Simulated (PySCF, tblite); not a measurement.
# CH₄NaSZn radical, an adsorbate on a surface model (ZnS unit): infrared bands, interaction energy and EPR parameters

What infrared bands, interaction energy and EPR parameters should one expect for `[CH3][Zn][SH]` with `[Na]`?

Programs: tblite 0.8.0 and PySCF 2.14.0. All values are calculated, for the isolated system unless a continuum is named. Atoms count from 0, parts from 1.

## Step 1: The system as given

8 atoms, charge 0, multiplicity 2; geometry: rigid parts in contact. Parts: 1 = atoms 0–6, `[CH3][Zn][SH]`, charge 0; 2 = atom 7, `[Na]`, charge 0.

## Step 2: Search for minima with GFN2-xTB

The job: settings as JSON, then the geometry in Å.

```
{"job": {"kind": "dock", "xc": "GFN2-xTB", "basis": "xTB"}, "charge": 0, "multiplicity": 2, "parts": [{"atoms": "0-6", "charge": 0, "multiplicity": 1}, {"atoms": "7-7", "charge": 0, "multiplicity": 2}]}
S      0.703234     2.304511     1.640189
Zn     0.172406     0.499697     0.342610
C     -0.549946    -1.140309    -0.597227
H      1.746593     2.685414     0.921821
H     -1.105065    -0.863290    -1.485379
H     -1.216451    -1.676522     0.069601
H      0.249227    -1.809500    -0.891615
Na    -1.449931     2.334637    -1.010278
```

Method: GFN2-xTB search for minima from random contacts, gas phase.

Run with:

```sh
$ OMP_NUM_THREADS=1 python cluster_run.py task.json out
```

One launch serves the whole session: the jobs run in the order shown.

The program printed:

```text
step      E/eV     max force
  0    -222.31681    0.781
  1    -222.33328    0.697
  2    -222.41511    0.510
  3    -222.43120    0.328
  4    -222.43933    0.271
  5    -222.44711    0.256
  6    -222.45819    0.385
  7    -222.46648    0.285
  8    -222.47150    0.251
  9    -222.47677    0.309
 10    -222.48797    0.473
 11    -222.50739    0.756
 12    -222.53174    0.776
 13    -222.55136    0.416
 14    -222.55916    0.184
 15    -222.56293    0.219
 16    -222.57127    0.305
 17    -222.57967    0.307
 18    -222.58987    0.347
 19    -222.60475    0.508
 20    -222.63355    0.778
 21    -222.66613    0.771
 22    -222.68785    0.430
 23    -222.66940    0.948
 24    -222.70501    0.363
 25    -222.71408    0.268
 26    -222.73728    0.266
 27    -222.74538    0.369
 28    -222.75242    0.371
 29    -222.76356    0.233
 30    -222.77194    0.319
 31    -222.77734    0.310
 32    -222.78272    0.268
 33    -222.78926    0.185
 34    -222.79447    0.185
 35    -222.79786    0.215
 36    -222.79980    0.190
 37    -222.80107    0.121
 38    -222.80155    0.033
 39    -222.80174    0.036
 40    -222.80191    0.042
 41    -222.80219    0.047
 42    -222.80261    0.048
 43    -222.80309    0.043
 44    -222.80349    0.043
 45    -222.80381    0.053
 46    -222.80414    0.052
 47    -222.80445    0.041
 48    -222.80469    0.039
 49    -222.80483    0.036
 50    -222.80496    0.036
 51    -222.80515    0.042
 52    -222.80553    0.065
 53    -222.80614    0.079
 54    -222.80674    0.068
 55    -222.80709    0.045
 56    -222.80729    0.039
 57    -222.80738    0.032
 58    -222.80748    0.038
 59    -222.80765    0.045
 60    -222.80792    0.051
 61    -222.80834    0.053
 62    -222.80906    0.069
 63    -222.81038    0.078
 64    -222.81216    0.087
 65    -222.81312    0.117
 66    -222.80776    0.474
 67    -222.81374    0.057
 68    -222.81387    0.062
 69    -222.81407    0.046
 70    -222.81434    0.048
 71    -222.81496    0.053
 72    -222.81588    0.064
 73    -222.81672    0.040
 74    -222.81695    0.087
 75    -222.81708    0.041
 76    -222.81725    0.035
 77    -222.81752    0.067
 78    -222.81787    0.092
 79    -222.81839    0.095
 80    -222.81903    0.072
 81    -222.81977    0.058
 82    -222.82055    0.074
 83    -222.81658    0.351
 84    -222.82111    0.066
 85    -222.82139    0.059
 86    -222.82155    0.090
 87    -222.82197    0.044
 88    -222.82212    0.042
 89    -222.82247    0.055
 90    -222.82276    0.036
 91    -222.82311    0.063
 92    -222.82334    0.050
 93    -222.82347    0.042
 94    -222.82356    0.055
 95    -222.82369    0.073
 96    -222.82395    0.069
 97    -222.82417    0.052
 98    -222.82434    0.046
 99    -222.82470    0.052
100    -222.82518    0.082
101    -222.82569    0.082
102    -222.82603    0.050
103    -222.82616    0.031
104    -222.82620    0.022
105    -222.82624    0.012

distinct minima (kcal/mol above the lowest): 0.00
binding energy -38.721 kcal/mol
```

Relaxation path:

| step | energy from step 0 (eV) | largest force (eV/Å) |
| --- | --- | --- |
| 0 | 0.0000 | 0.7810 |
| 4 | -0.1225 | 0.2716 |
| 8 | -0.1547 | 0.2516 |
| 12 | -0.2149 | 0.7760 |
| 16 | -0.2545 | 0.3045 |
| 20 | -0.3167 | 0.7785 |
| 24 | -0.3882 | 0.3632 |
| 28 | -0.4356 | 0.3710 |
| 32 | -0.4659 | 0.2682 |
| 36 | -0.4830 | 0.1895 |
| 40 | -0.4851 | 0.0421 |
| 44 | -0.4867 | 0.0433 |
| 48 | -0.4879 | 0.0382 |
| 52 | -0.4887 | 0.0651 |
| 56 | -0.4905 | 0.0395 |
| 60 | -0.4911 | 0.0505 |
| 64 | -0.4954 | 0.0868 |
| 68 | -0.4971 | 0.0623 |
| 72 | -0.4991 | 0.0641 |
| 76 | -0.5004 | 0.0347 |
| 80 | -0.5022 | 0.0715 |
| 84 | -0.5043 | 0.0653 |
| 88 | -0.5053 | 0.0418 |
| 92 | -0.5065 | 0.0506 |
| 96 | -0.5071 | 0.0690 |
| 100 | -0.5084 | 0.0812 |
| 104 | -0.5094 | 0.0215 |
| 105 | -0.5094 | 0.0119 |

Distances of close pairs at the start and the end, largest changes first:

| bond | before (Å) | after (Å) | change (Å) |
| --- | --- | --- | --- |
| S0–Na7 | 3.415 | 2.693 | -0.722 |
| S0–Zn1 | 2.285 | 2.560 | +0.275 |
| Zn1–C2 | 2.024 | 2.106 | +0.083 |
| Zn1–Na7 | 2.798 | 2.728 | -0.070 |
| C2–H6 | 1.083 | 1.087 | +0.003 |
| S0–H3 | 1.323 | 1.320 | -0.003 |
| C2–H5 | 1.085 | 1.086 | +0.001 |
| C2–H4 | 1.083 | 1.084 | +0.001 |

Bonds that formed: S0–Na7.

Contacts between the parts in the structure taken on (a selection, picked against the atoms' radii; other short pairs can be missing):

| atoms | distance (Å) | kind (by distance and angle) | angle (°) |
| --- | --- | --- | --- |
| S0···Na7 | 2.69 | bonding distance | – |

## Step 3: Harmonic vibrations: GFN2-xTB

The job: settings as JSON, then the geometry in Å.

```
{"job": {"kind": "ir", "xc": "GFN2-xTB", "basis": "xTB"}, "charge": 0, "multiplicity": 2, "parts": [{"atoms": "0-6", "charge": 0, "multiplicity": 1}, {"atoms": "7-7", "charge": 0, "multiplicity": 2}]}
S      0.327012     2.161787     1.264923
Zn    -0.826501     0.845828    -0.603936
C     -0.460406    -1.227510    -0.548535
H      1.564250     1.743593     1.074756
H     -0.909032    -1.788904    -1.359957
H     -0.835842    -1.609068     0.396247
H      0.617285    -1.362805    -0.577201
Na    -0.926697     3.571715    -0.656575
```

Level: GFN2-xTB harmonic vibrations, gas phase.

The program printed:

```text
mode    cm-1     km/mol
  1      24.3      0.45
  2      31.1      0.09
  3      67.5      2.32
  4     113.2     10.87
  5     148.0     36.91
  6     162.8     21.39
  7     206.1     21.01
  8     354.7     44.11
  9     359.6     74.84
 10     538.2     38.02
 11     568.9     60.71
 12    1188.8     56.08
 13    1478.5      0.21
 14    1485.8      0.40
 15    2492.4    126.73
 16    3010.3     36.93
 17    3021.5     47.05
 18    3043.4     72.69
```

The strongest bands and the atoms that carry them:

| cm⁻¹ | km/mol | atoms |
| --- | --- | --- |
| 360 | 74.8 | H3 59 %, C2 22 %, Zn1 10 % |
| 569 | 60.7 | H4 53 %, H6 18 %, H5 14 %, C2 14 % |
| 1189 | 56.1 | H4 28 %, H5 28 %, H6 27 %, C2 16 % |
| 2492 | 126.7 | H3 97 % |
| 3022 | 47.0 | H5 85 % |
| 3043 | 72.7 | H4 90 % |

Strongest bands of the parts alone (cm⁻¹, km/mol): part 1: 638 (72), 640 (72), 2468 (110).

On forming the cluster at 298.15 K and 1 atm (harmonic, kcal/mol): zero-point energy -0.23, all enthalpy terms beyond the electronic energy -0.21, −TΔS +6.28.

## Step 4: Geometry optimisation at PBE0-D3(BJ)/def2-SVP

The job: settings as JSON, then the geometry in Å.

```
{"job": {"xc": "PBE0", "basis": "def2-SVP", "d3": "d3bj", "grid": 2, "kind": "geom"}, "charge": 0, "multiplicity": 2, "parts": [{"atoms": "0-6", "charge": 0, "multiplicity": 1}, {"atoms": "7-7", "charge": 0, "multiplicity": 2}]}
S      0.327012     2.161787     1.264923
Zn    -0.826501     0.845828    -0.603936
C     -0.460406    -1.227510    -0.548535
H      1.564250     1.743593     1.074756
H     -0.909032    -1.788904    -1.359957
H     -0.835842    -1.609068     0.396247
H      0.617285    -1.362805    -0.577201
Na    -0.926697     3.571715    -0.656575
```

The program printed:

```text
step   0  E = -2379.40176066  max force = 0.027390
step   1  E = -2379.41048067  max force = 0.009129
step   2  E = -2379.41227910  max force = 0.006424
step   3  E = -2379.41346015  max force = 0.005460
step   4  E = -2379.41422553  max force = 0.004565
step   5  E = -2379.41488157  max force = 0.001753
step   6  E = -2379.41554943  max force = 0.001837
step   7  E = -2379.41563869  max force = 0.001441
step   8  E = -2379.41569399  max force = 0.000608
step   9  E = -2379.41571774  max force = 0.000498
step  10  E = -2379.41573186  max force = 0.000324
optimisation converged
```

Wall time 2.4 min (1 thread of Arm Neoverse N1, shared host); peak memory 0.49 GiB.

The steps of the relaxation:

| step | energy from step 0 (eV) | largest force component (eV/Å) |
| --- | --- | --- |
| 0 | 0.0000 | 1.4085 |
| 1 | -0.2373 | 0.4694 |
| 2 | -0.2862 | 0.3303 |
| 3 | -0.3184 | 0.2808 |
| 4 | -0.3392 | 0.2347 |
| 5 | -0.3570 | 0.0901 |
| 6 | -0.3752 | 0.0945 |
| 7 | -0.3776 | 0.0741 |
| 8 | -0.3791 | 0.0313 |
| 9 | -0.3798 | 0.0256 |
| 10 | -0.3802 | 0.0167 |

Distances of close pairs at the start and the end, largest changes first:

| bond | before (Å) | after (Å) | change (Å) |
| --- | --- | --- | --- |
| Zn1–Na7 | 2.728 | 3.076 | +0.348 |
| S0–Zn1 | 2.560 | 2.314 | -0.246 |
| Zn1–C2 | 2.106 | 1.961 | -0.145 |
| S0–Na7 | 2.693 | 2.797 | +0.104 |
| S0–H3 | 1.320 | 1.354 | +0.035 |
| C2–H4 | 1.084 | 1.100 | +0.016 |
| C2–H5 | 1.086 | 1.102 | +0.016 |
| C2–H6 | 1.087 | 1.102 | +0.016 |

The next job starts from the end point, and lists it.

| at the end point | value |
| --- | --- |
| point group (found at 0.08 Å tolerance) | C1 |
| rotational constants (GHz, main isotopes) | 4.838, 1.728, 1.296 |
| dipole moment (D) | 2.46 |
| ⟨S²⟩ | 0.751 |

Contacts at the end point (a selection, picked against the atoms' radii; other short pairs can be missing):

| atoms | distance (Å) | kind (by distance and angle) | angle (°) |
| --- | --- | --- | --- |
| S0···Na7 | 2.80 | bonding distance | – |

Against the parts relaxed at this level the binding energy is -10.18 kcal/mol, without counterpoise.

## Step 5: Interaction energy: PBE0-D3(BJ)/def2-TZVPD

The job: settings as JSON, then the geometry in Å.

```
{"job": {"kind": "inter", "xc": "PBE0", "basis": "def2-TZVPD", "disp": "d3bj", "pairs": false}, "charge": 0, "multiplicity": 2, "parts": [{"atoms": "0-6", "charge": 0, "multiplicity": 1}, {"atoms": "7-7", "charge": 0, "multiplicity": 2}]}
S      0.320211     2.282762     1.385837
Zn    -0.360864     0.585621    -0.032636
C     -0.499801    -1.303585    -0.539212
H      1.579011     2.291202     0.886003
H     -0.996961    -1.413023    -1.514479
H     -1.080503    -1.861822     0.212909
H      0.501940    -1.758444    -0.605832
Na    -0.912994     3.511927    -0.802860
```

Level: PBE0-D3(BJ)/def2-TZVPD interaction energy, counterpoise and uncorrected, gas phase.

The program printed:

```text
part 1, own basis, geometry of the cluster
coarse grid: 28824 points
cycle   1  E = -2217.5968846524  dE = -3.527e-01  |g| = 9.718e-01  |ddm| = 2.549e+00
cycle   2  E = -2217.3884653166  dE =  2.084e-01  |g| = 1.860e+00  |ddm| = 2.317e+00
cycle   3  E = -2217.7103394853  dE = -3.219e-01  |g| = 1.029e-01  |ddm| = 1.271e+00
cycle   4  E = -2217.7128465991  dE = -2.507e-03  |g| = 4.879e-02  |ddm| = 1.685e-01
cycle   5  E = -2217.7133112567  dE = -4.647e-04  |g| = 7.122e-03  |ddm| = 4.174e-02
cycle   6  E = -2217.7133198412  dE = -8.585e-06  |g| = 3.606e-03  |ddm| = 1.048e-02
cycle   7  E = -2217.7133229598  dE = -3.119e-06  |g| = 4.670e-04  |ddm| = 3.919e-03
final grid: 57480 points
cycle   8  E = -2217.7132915655  dE = -1.968e-08  |g| = 5.636e-04  |ddm| = 2.508e-03
cycle   9  E = -2217.7132914908  dE =  7.472e-08  |g| = 9.380e-04  |ddm| = 1.142e-03
cycle  10  E = -2217.7132916383  dE = -1.475e-07  |g| = 1.682e-04  |ddm| = 6.687e-04
cycle  11  E = -2217.7132916416  dE = -3.270e-09  |g| = 2.204e-05  |ddm| = 9.634e-05
cycle  12  E = -2217.7132916417  dE = -1.164e-10  |g| = 3.268e-06  |ddm| = 2.396e-05
converged SCF energy = -2217.7132916417

part 2, own basis, geometry of the cluster
coarse grid: 1624 points
cycle   1  E = -162.1727896154  dE = -2.250e-02  |g| = 4.703e-02  |ddm| = 5.246e-01
cycle   2  E = -162.1734723796  dE = -6.828e-04  |g| = 3.380e-02  |ddm| = 1.795e-01
cycle   3  E = -162.1737458144  dE = -2.734e-04  |g| = 1.180e-03  |ddm| = 1.975e-02
cycle   4  E = -162.1737509915  dE = -5.177e-06  |g| = 1.461e-04  |ddm| = 2.232e-02
final grid: 11320 points
cycle   5  E = -162.1754242501  dE = -9.559e-07  |g| = 1.429e-03  |ddm| = 3.076e-03
cycle   6  E = -162.1754244881  dE = -2.379e-07  |g| = 9.934e-04  |ddm| = 1.132e-03
cycle   7  E = -162.1754247153  dE = -2.272e-07  |g| = 5.031e-06  |ddm| = 5.341e-04
cycle   8  E = -162.1754247153  dE = -3.084e-11  |g| = 4.415e-07  |ddm| = 4.541e-05
converged SCF energy = -162.1754247153

part 1, own basis, relaxed alone
coarse grid: 28824 points
cycle   1  E = -2217.6068569191  dE = -2.832e-01  |g| = 1.005e+00  |ddm| = 2.520e+00
cycle   2  E = -2217.3990324463  dE =  2.078e-01  |g| = 1.924e+00  |ddm| = 2.333e+00
cycle   3  E = -2217.7200686713  dE = -3.210e-01  |g| = 1.084e-01  |ddm| = 1.282e+00
cycle   4  E = -2217.7228960437  dE = -2.827e-03  |g| = 4.622e-02  |ddm| = 1.733e-01
cycle   5  E = -2217.7232957819  dE = -3.997e-04  |g| = 7.063e-03  |ddm| = 3.732e-02
cycle   6  E = -2217.7233040291  dE = -8.247e-06  |g| = 3.261e-03  |ddm| = 9.726e-03
cycle   7  E = -2217.7233064795  dE = -2.450e-06  |g| = 4.357e-04  |ddm| = 3.469e-03
final grid: 57480 points
cycle   8  E = -2217.7233022970  dE = -2.497e-08  |g| = 5.139e-04  |ddm| = 3.347e-03
cycle   9  E = -2217.7233022452  dE =  5.175e-08  |g| = 8.096e-04  |ddm| = 1.009e-03
cycle  10  E = -2217.7233023577  dE = -1.125e-07  |g| = 1.624e-04  |ddm| = 5.582e-04
cycle  11  E = -2217.7233023604  dE = -2.705e-09  |g| = 2.089e-05  |ddm| = 9.113e-05
cycle  12  E = -2217.7233023605  dE = -8.322e-11  |g| = 3.341e-06  |ddm| = 2.201e-05
converged SCF energy = -2217.7233023605

part 2, own basis, relaxed alone: E = -162.1754247153 (as before)

cluster
final grid: 68800 points
cycle   1  E = -2379.9005297830  dE = -2.386e-02  |g| = 7.960e-02  |ddm| = 8.652e-01
cycle   2  E = -2379.9023957519  dE = -1.866e-03  |g| = 8.583e-02  |ddm| = 2.840e-01
cycle   3  E = -2379.9061784812  dE = -3.783e-03  |g| = 3.909e-02  |ddm| = 1.104e-01
cycle   4  E = -2379.9065264919  dE = -3.480e-04  |g| = 1.053e-02  |ddm| = 3.297e-02
cycle   5  E = -2379.9067071936  dE = -1.807e-04  |g| = 4.007e-03  |ddm| = 4.686e-02
cycle   6  E = -2379.9067274978  dE = -2.030e-05  |g| = 1.385e-03  |ddm| = 1.770e-02
cycle   7  E = -2379.9067295626  dE = -2.065e-06  |g| = 5.147e-04  |ddm| = 4.894e-03
cycle   8  E = -2379.9067297943  dE = -2.317e-07  |g| = 1.950e-04  |ddm| = 1.791e-03
cycle   9  E = -2379.9067298268  dE = -3.244e-08  |g| = 5.304e-05  |ddm| = 6.197e-04
cycle  10  E = -2379.9067298294  dE = -2.683e-09  |g| = 2.494e-05  |ddm| = 1.824e-04
cycle  11  E = -2379.9067298299  dE = -4.843e-10  |g| = 8.221e-06  |ddm| = 6.524e-05
converged SCF energy = -2379.9067298299

part 1 in the basis of the cluster
final grid: 68800 points
cycle   1  E = -2217.7135002119  dE = -2.012e-04  |g| = 9.606e-04  |ddm| = 5.568e-01
cycle   2  E = -2217.7135007123  dE = -5.004e-07  |g| = 6.209e-04  |ddm| = 2.462e-02
cycle   3  E = -2217.7135007160  dE = -3.658e-09  |g| = 6.819e-04  |ddm| = 1.183e-03
cycle   4  E = -2217.7135007486  dE = -3.262e-08  |g| = 4.990e-05  |ddm| = 5.763e-04
cycle   5  E = -2217.7135007493  dE = -7.203e-10  |g| = 9.542e-06  |ddm| = 6.248e-05
converged SCF energy = -2217.7135007493

part 2 in the basis of the cluster
final grid: 68800 points
cycle   1  E = -162.1756257396  dE = -2.013e-04  |g| = 1.159e-03  |ddm| = 1.824e-01
cycle   2  E = -162.1756279146  dE = -2.175e-06  |g| = 2.869e-04  |ddm| = 2.001e-02
cycle   3  E = -162.1756280070  dE = -9.242e-08  |g| = 1.669e-04  |ddm| = 4.027e-03
cycle   4  E = -162.1756280168  dE = -9.834e-09  |g| = 1.294e-05  |ddm| = 7.619e-04
cycle   5  E = -162.1756280174  dE = -5.373e-10  |g| = 3.246e-06  |ddm| = 1.954e-04
converged SCF energy = -162.1756280174

Interaction energy (kcal/mol)
  counterpoise      -12.216
  uncorrected       -12.470
  dispersion part    -1.171
  deformation         6.291
  binding            -5.925

Decomposition of the uncorrected value (kcal/mol)
  electrostatic     -38.687
  Pauli              46.252
  orbital           -18.865
  dispersion         -1.171

Charge of each part in the cluster: -0.125 0.125
```

It took 64 s on 1 thread of Arm Neoverse N1, shared host; peak memory 0.64 GiB.

Contacts at this geometry (a selection, picked against the atoms' radii; other short pairs can be missing):

| atoms | distance (Å) | kind (by distance and angle) | angle (°) |
| --- | --- | --- | --- |
| S0···Na7 | 2.80 | bonding distance | – |

The decomposition goes in steps from the parts' own densities: electrostatics between them unchanged, then the rise on making their orbitals orthogonal (called Pauli here; it holds the exchange-correlation between the parts too, so it can be small or negative at long range), then orbital relaxation, then the dispersion term. Charges of the parts share the cluster's density out in proportion to the parts' own densities.

The SCF energies in the log hold no dispersion term; the tabulated energies do.

The parts:

| part | SMILES | deformation (kcal/mol) | HOMO alone (eV) | charge in the cluster (e) |
| --- | --- | --- | --- | --- |
| 1 | [CH3][Zn][SH] | 6.29 | -7.15 | -0.125 |
| 2 | [Na] | 0.00 | -3.60 | 0.125 |

## Step 6: g tensor and hyperfine couplings: PBE0/def2-TZVP-core+pcH-1

The job: settings as JSON, then the geometry in Å.

```
{"job": {"kind": "epr", "basis": "pcH-1"}, "charge": 0, "multiplicity": 2, "parts": [{"atoms": "0-6", "charge": 0, "multiplicity": 1}, {"atoms": "7-7", "charge": 0, "multiplicity": 2}]}
S      0.320211     2.282762     1.385837
Zn    -0.360864     0.585621    -0.032636
C     -0.499801    -1.303585    -0.539212
H      1.579011     2.291202     0.886003
H     -0.996961    -1.413023    -1.514479
H     -1.080503    -1.861822     0.212909
H      0.501940    -1.758444    -0.605832
Na    -0.912994     3.511927    -0.802860
```

With the program's defaults for keys left out, this is: UKS PBE0, def2-TZVP-core on Na Zn, pcH-1 on C H S, non-relativistic, mean-field spin-orbit, GIAO.

The program printed:

```text
UKS, coarse grid
  cycle   1  E = -2379.74273177  |g| = 1.27e+00
  cycle   2  E = -2379.50657201  |g| = 1.59e+00
  cycle   3  E = -2379.86227117  |g| = 4.22e-01
  cycle   4  E = -2379.88035830  |g| = 1.01e-01
  cycle   5  E = -2379.88474905  |g| = 1.31e-02
  cycle   6  E = -2379.88480099  |g| = 6.46e-03
  cycle   7  E = -2379.88482441  |g| = 1.24e-03
  cycle   8  E = -2379.88482675  |g| = 4.01e-04
UKS, final grid
  cycle   1  E = -2379.88477497  |g| = 5.90e-04
  cycle   2  E = -2379.88477486  |g| = 1.17e-03
  cycle   3  E = -2379.88477508  |g| = 1.01e-04
  cycle   4  E = -2379.88477508  |g| = 3.73e-05
  cycle   5  E = -2379.88477509  |g| = 1.95e-05
E = -2379.88477509 Eh   <S^2> = 0.7511 (exact 0.7500)
g shifts (ppm)      1          2          3
  rmc           -87        -87        -87
  gc            -11         -6         15
  oz_so      -15446      -3398      -1280
  total      -15544      -3490      -1352
hyperfine (MHz)  atom isotope    a_iso     a_fc   dipolar eigenvalues
    0   33S      51.01      51.12    -10.69    -10.26     20.96
    1  67Zn      41.85      42.52     -8.45     -5.44     13.89
    2   13C      53.14      53.17     -4.97     -4.36      9.33
    3    1H      -4.65      -4.69     -3.60     -0.92      4.52
    4    1H      -2.10      -2.08     -3.26     -0.77      4.03
    5    1H       2.02       2.02     -2.57     -0.63      3.20
    6    1H       3.04       3.03     -2.57     -0.58      3.15
    7  23Na     445.21     445.28     -4.22     -3.09      7.31

== part 2 alone, relaxed ==
UKS, coarse grid
  cycle   1  E = -162.29677224  |g| = 1.12e-01
  cycle   2  E = -162.29718006  |g| = 3.86e-02
  cycle   3  E = -162.29735124  |g| = 2.11e-02
  cycle   4  E = -162.29741820  |g| = 2.37e-04
  cycle   5  E = -162.29741833  |g| = 1.22e-04
UKS, final grid
  cycle   1  E = -162.29742319  |g| = 6.04e-05
  cycle   2  E = -162.29742319  |g| = 2.03e-05
internal stability: stable
E = -162.29742319 Eh   <S^2> = 0.7500 (exact 0.7500)
g shifts (ppm)      1          2          3
  rmc           -36        -36        -36
  gc              8          8          8
  oz_so           0          0         -0
  total         -28        -28        -28
hyperfine (MHz)  atom isotope    a_iso     a_fc   dipolar eigenvalues
    0  23Na     934.75     934.77     -0.00      0.00      0.00
```

Run time: 2.4 min. Hardware: 1 thread of Arm Neoverse N1, shared host; peak memory 0.74 GiB.

Principal g values 1.98678, 1.99883, 2.00097; g(iso) = 1.99552, against 2.00232 for a free electron.

Hyperfine couplings, nucleus by nucleus at this fixed geometry (no averaging over rotations):

| nuclei | isotope | a(iso) (MHz) | a(iso) (G, at g = 2.0023) | largest dipolar term (MHz) |
| --- | --- | --- | --- | --- |
| Na7 | 23Na | 445.2 | 158.9 | 7.3 |
| C2 | 13C | 53.1 | 19.0 | 9.3 |
| S0 | 33S | 51.0 | 18.2 | 21.0 |
| Zn1 | 67Zn | 41.8 | 14.9 | 13.9 |
| H3 | 1H | -4.7 | -1.7 | 4.5 |
| H6 | 1H | 3.0 | 1.1 | 3.2 |
| H4 | 1H | -2.1 | -0.7 | 4.0 |
| H5 | 1H | 2.0 | 0.7 | 3.2 |

Mulliken spin populations:

| atom | value (e) |
| --- | --- |
| S0 | 0.08 |
| Zn1 | 0.18 |
| C2 | 0.05 |
| H3 | 0.00 |
| H4 | 0.00 |
| H5 | 0.00 |
| H6 | 0.00 |
| Na7 | 0.69 |

In first order the couplings over 0.8 MHz of 23Na, 1H give 64 distinct lines over 480.8 G.

Against the parts alone, each relaxed by itself:

| part | g(iso) alone | in the cluster |
| --- | --- | --- |
| 2 | 2.00229 | 1.99552 |

(Continued in part 2 of 2.)
